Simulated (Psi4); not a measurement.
# HSE06/def2-SVP (core potential) run of SnGeH6 (SMILES [GeH3][SnH3])

What is the vertical singlet–triplet gap of SnGeH6 at HSE06/def2-SVP (core potential)? 

Program for the calculation: Psi4 1.11.

3 further runs of the same task are left out: 3 set aside as unsound or not needed. Runs told in other sessions of the task aren't counted.

**1. The system as given**

SnGeH6: 8 atoms, total charge 0, spin state singlet. As SMILES, `[GeH3][SnH3]`. The shape is that of a PBE0-D4/def2-TZVP optimisation.

Bond lengths: Ge1–Sn2 2.595 Å, Ge1–H3 1.538 Å, Ge1–H4 1.538 Å, Ge1–H5 1.538 Å, Sn2–H6 1.707 Å, Sn2–H7 1.707 Å, Sn2–H8 1.707 Å. Some angles: Ge1–Sn2–H6 110.4°, Ge1–Sn2–H7 110.5°, Ge1–Sn2–H8 110.4°, Sn2–Ge1–H3 110.4°, Sn2–Ge1–H4 110.4°, Sn2–Ge1–H5 110.4°, H6–Sn2–H7 108.5°, H6–Sn2–H8 108.5°, H7–Sn2–H8 108.5°, H3–Ge1–H4 108.5°.

**2. Energy and forces at HSE06/def2-SVP (core potential)**

Contents of input.in:

```
memory 2200 MB

molecule system {
  0 1
  Ge    -0.754100     0.285800    -1.041300
  Sn     0.751500    -0.290300     0.992300
  H     -1.830800     1.307300    -0.639500
  H     -1.453400    -0.978600    -1.567000
  H      0.087500     0.886500    -2.179300
  H     -0.187600    -0.932800     2.265200
  H      1.931000    -1.444200     0.553800
  H      1.547900     1.109100     1.560100
  symmetry c1
}

set reference rks
set puream true
set e_convergence 1e-09
set d_convergence 1e-08
set scf_type pk
set dft_radial_points 99
set dft_spherical_points 590

result, w = gradient("hse06/def2-SVP", return_wfn=True)
oeprop(w, "WIBERG_LOWDIN_INDICES", "MULLIKEN_CHARGES", "MAYER_INDICES", title="HSE06")
print_variables()
```

Started as:

```bash
$ psi4 -i input.in -o input.out -n 1
```

input.out:

```text
[...]
    !!!  WARNING: ECP capability is in beta. Please check occupations closely.  !!!
[...]
  Running in c1 symmetry.
[...]
  Nuclear repulsion =  223.743526757569867
[...]
  Multiplicity = 1
[...]
  Nalpha       = 30
  Nbeta        = 30
[...]
    Number of basis functions: 88
[...]
   @RKS iter   1: -2292.77118624458762   -2.84997e+00   2.76966e-02 ADIIS/DIIS
[...]
   @RKS iter  10: -2294.34542138418647   -1.34150e-10   8.93016e-09 DIIS
[...]
    Orbital Energies [Eh]
    ---------------------
    Doubly Occupied:
       1A   -399.052914     2A    -49.887971     3A    -44.375102
       4A    -44.374633     5A    -44.374633     6A     -6.271071
       7A     -5.128013     8A     -4.425676     9A     -4.424660
      10A     -4.424660    11A     -3.460587    12A     -3.459845
      13A     -3.459844    14A     -1.219574    15A     -1.219574
      16A     -1.218888    17A     -1.216997    18A     -1.216997
      19A     -1.025995    20A     -1.025995    21A     -1.024214
      22A     -1.021235    23A     -1.021234    24A     -0.566142
      25A     -0.495843    26A     -0.346008    27A     -0.346001
      28A     -0.316004    29A     -0.315991    30A     -0.276384
[...]
  @RKS Final Energy: -2294.34542138418647
   => Energetics <=
    Nuclear Repulsion Energy =            223.7435267575698674
    One-Electron Energy =               -3720.7796135426187902
    Two-Electron Energy =                1278.4883312794531776
    DFT Exchange-Correlation Energy =     -75.7976658785904931
    Empirical Dispersion Energy =           0.0000000000000000
    VV10 Nonlocal Energy =                  0.0000000000000000
    Total Energy =                      -2294.3454213841864657
[...]
 Multipole Moments:
 ------------------------------------------------------------------------------------
     Multipole            Electronic (a.u.)      Nuclear  (a.u.)        Total (a.u.)
 ------------------------------------------------------------------------------------
 L = 1.  Multiply by 2.5417464519 to convert [e a0] to [Debye]
 Dipole X            :         33.7057092          -33.7272120           -0.0215029
 Dipole Y            :        -12.8970468           12.9052945            0.0082477
 Dipole Z            :         45.5228773          -45.5524116           -0.0295343
 Magnitude           :                                                    0.0374523
[...]
  -Total Gradient:
     Atom            X                  Y                   Z
    ------   -----------------  -----------------  -----------------
       1        0.000451574167    -0.000194262226     0.000640903098
       2        0.000196141004    -0.000065226546     0.000239384634
       3        0.000712452459    -0.000635689770    -0.000121777612
       4        0.000502538068     0.000718152915     0.000417120182
       5       -0.000409345609    -0.000379476999     0.000787558801
       6        0.001249343480     0.000886751575    -0.001751561224
       7       -0.001611633323     0.001561653003     0.000581168490
       8       -0.001089292339    -0.001893136587    -0.000789127222
[...]
  Mulliken Charges: (a.u.)
   Center  Symbol    Alpha    Beta     Spin     Total
       1    GE    15.94493 15.94493  0.00000  0.11014
       2    SN    10.87063 10.87063  0.00000  0.25873
       3     H     0.52352  0.52352  0.00000 -0.04705
       4     H     0.52352  0.52352  0.00000 -0.04704
       5     H     0.52353  0.52353  0.00000 -0.04706
       6     H     0.53797  0.53797  0.00000 -0.07593
       7     H     0.53794  0.53794  0.00000 -0.07589
       8     H     0.53795  0.53795  0.00000 -0.07590
   Total alpha = 30.00000, Total beta = 30.00000, Total charge =  0.00000
[...]
```

Run time: 34 s. Hardware: 1 thread of Intel Xeon 6975P-C (Granite Rapids), shared host; peak memory 1.2 GiB.

**3. The triplet**

Contents of input.inp:

```
memory 2.2 GB

molecule geom {
  0 3
  Ge    -0.754100     0.285800    -1.041300
  Sn     0.751500    -0.290300     0.992300
  H     -1.830800     1.307300    -0.639500
  H     -1.453400    -0.978600    -1.567000
  H      0.087500     0.886500    -2.179300
  H     -0.187600    -0.932800     2.265200
  H      1.931000    -1.444200     0.553800
  H      1.547900     1.109100     1.560100
  symmetry c1
  no_reorient
  no_com
}

set basis def2-SVP
set reference uks
set puream true
set e_convergence 1e-09
set d_convergence 1e-08
set scf_type pk
set dft_radial_points 99
set dft_spherical_points 590
set maxiter 100

energy_value, wavefunction = gradient("hse06", return_wfn=True)
oeprop(wavefunction, "MULLIKEN_CHARGES", "QUADRUPOLE", "WIBERG_LOWDIN_INDICES")
```

Started as:

```bash
$ psi4 -n 1 input.inp input.out
```

input.out, shortened:

```text
[...]
    !!!  WARNING: ECP capability is in beta. Please check occupations closely.  !!!
[...]
  Running in c1 symmetry.
[...]
  Nuclear repulsion =  223.743526757569839
[...]
  Multiplicity = 3
[...]
  Nalpha       = 31
  Nbeta        = 29
[...]
    Number of basis functions: 88
[...]
   @UKS iter   1: -2292.35161007115721   -2.43038e+00   2.81205e-02 ADIIS/DIIS
[...]
   @UKS iter  17: -2294.12496318810463    0.00000e+00   4.74431e-09 DIIS
[...]
   @S^2 Observed:                2.002328354E+00
[...]
  @UKS Final Energy: -2294.12496318810463
   => Energetics <=
    Nuclear Repulsion Energy =            223.7435267575698390
    One-Electron Energy =               -3719.7549289982898699
    Two-Electron Energy =                1277.6754374357262805
    DFT Exchange-Correlation Energy =     -75.7889983831110641
    Empirical Dispersion Energy =           0.0000000000000000
    VV10 Nonlocal Energy =                  0.0000000000000000
    Total Energy =                      -2294.1249631881046298
  UHF NO Occupations:
  HONO-2 :   29  A 1.9993900
  HONO-1 :   30  A 1.0000000
[...]
  -Total Gradient:
     Atom            X                  Y                   Z
    ------   -----------------  -----------------  -----------------
       1        0.061367163149    -0.023433825332     0.082709473257
       2       -0.055055259722     0.021000163085    -0.074150702660
       3        0.004228863641    -0.004975653947    -0.004428216114
       4        0.002172143709     0.007562998163     0.000645525943
       5       -0.006290763648    -0.002611674321     0.003904371526
       6        0.005424690299     0.003795439457    -0.007550670003
       7       -0.007072457068     0.006853369534     0.002386933096
       8       -0.004786512135    -0.008185992071    -0.003532806277
[...]
 Multipole Moments:
 ------------------------------------------------------------------------------------
     Multipole            Electronic (a.u.)      Nuclear  (a.u.)        Total (a.u.)
[...]
```

Run time: 57 s. Hardware: 1 thread of Intel Xeon 6975P-C (Granite Rapids), shared host; peak memory 1.2 GiB.

**4. What came out**

Level: HSE06/def2-SVP (core potential).

| quantity | value |
| --- | --- |
| singlet: total energy | -2294.34542 Eh |
| singlet: dipole moment | 0.10 D |
| singlet: HOMO energy | -7.52 eV |
| singlet: LUMO energy | -0.25 eV |
| singlet: HOMO–LUMO gap | 7.27 eV |
| singlet: largest force on an atom | 0.120 eV/Å |
| triplet: total energy | -2294.12496 Eh |
| triplet: dipole moment | 1.04 D |
| triplet: HOMO energy (highest over α and β) | -1.81 eV |
| triplet: ⟨S²⟩ | 2.002 |
| triplet: largest force on an atom | 5.431 eV/Å |
| vertical energy of the triplet above the singlet | 5.999 eV |

At this shape the triplet lies 6.00 eV (138 kcal/mol) above the singlet. Mulliken charges (singlet) run from -0.08 on H6 to +0.26 on Sn2; they depend strongly on the basis. With no_com the log's rotational constants are taken about the origin, not the centre of mass, so they aren't the molecule's. Mulliken charges (triplet) run from -0.06 on H7 to +0.18 on Ge1.
